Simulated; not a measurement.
# La3AlN: the cost of one run

Program: an electronic-structure code. Level of theory: DFT PBE, scalar-relativistic, plane waves, PAW. These are calculated values, not measurements.

**1. Starting point**

It takes space group P-6m2 (No. 187, hexagonal). The conventional cell has a = 3.984 Å, b = 3.984 Å, c = 8.841 Å, α = 90.00°, β = 90.00°, γ = 120.00°. Around La (site symmetry 3m) lie 1 N at 2.06 Å. La (site symmetry -6m2) is surrounded by 6 La at 3.30 Å. Al (site symmetry -6m2) is surrounded by 3 N at 2.30 Å. Around N (site symmetry -6m2) lie 2 La at 2.06 Å and 3 Al at 2.30 Å.

Structure file:

```
CELL_PARAMETERS angstrom
3.98358 0.00000 0.00000
-1.99179 3.44989 0.00000
0.00000 0.00000 8.84110
ATOMIC_POSITIONS crystal
La 0.33333 0.66667 0.26692
La 0.33333 0.66667 0.73308
La 0.00000 0.00000 0.00000
Al 0.66667 0.33333 0.50000
N 0.33333 0.66667 0.50000
```

The cell is invented: random cell by space group and Wyckoff sites (P-6m2, No. 187). The dimensions are guesses.

**2. The guess as it stands, on a coarse mesh**

File input.yaml:

```yaml
crystal:
  lattice:
    - [3.98358422, 0.0, 0.0]
    - [-1.99179211, 3.44988513, 0.0]
    - [0.0, 0.0, 8.8410972]
  atoms:
    - { symbol: La, position: [0.33333333, 0.66666667, 0.26691822] }
    - { symbol: La, position: [0.33333333, 0.66666667, 0.73308178] }
    - { symbol: La, position: [0.0, 0.0, 0.0] }
    - { symbol: Al, position: [0.66666667, 0.33333333, 0.5] }
    - { symbol: "N", position: [0.33333333, 0.66666667, 0.5] }
basis:
  ecutwfc: 420
kpoints:
  mp_grid: { grid: [6, 6, 2] }
hamiltonian:
  xc: pbe
scf:
  occupations: { method: gaussian, width: 0.1 }
  lower_state_search: "off"
output:
  forces: true
  stress: true
  eigenvalues: true
```

Launch:

```sh
$ dft run input.yaml --threads 1 --pin off --max-ram 2560MiB --backend cpu --events-out ev --progress --plain --runs-dir out
```

What time and memory should one allow on 1 thread of Intel Xeon at 2.50GHz (Skylake/Cascade Lake), shared host?

About 14 s, with a peak of 0.36 GiB.
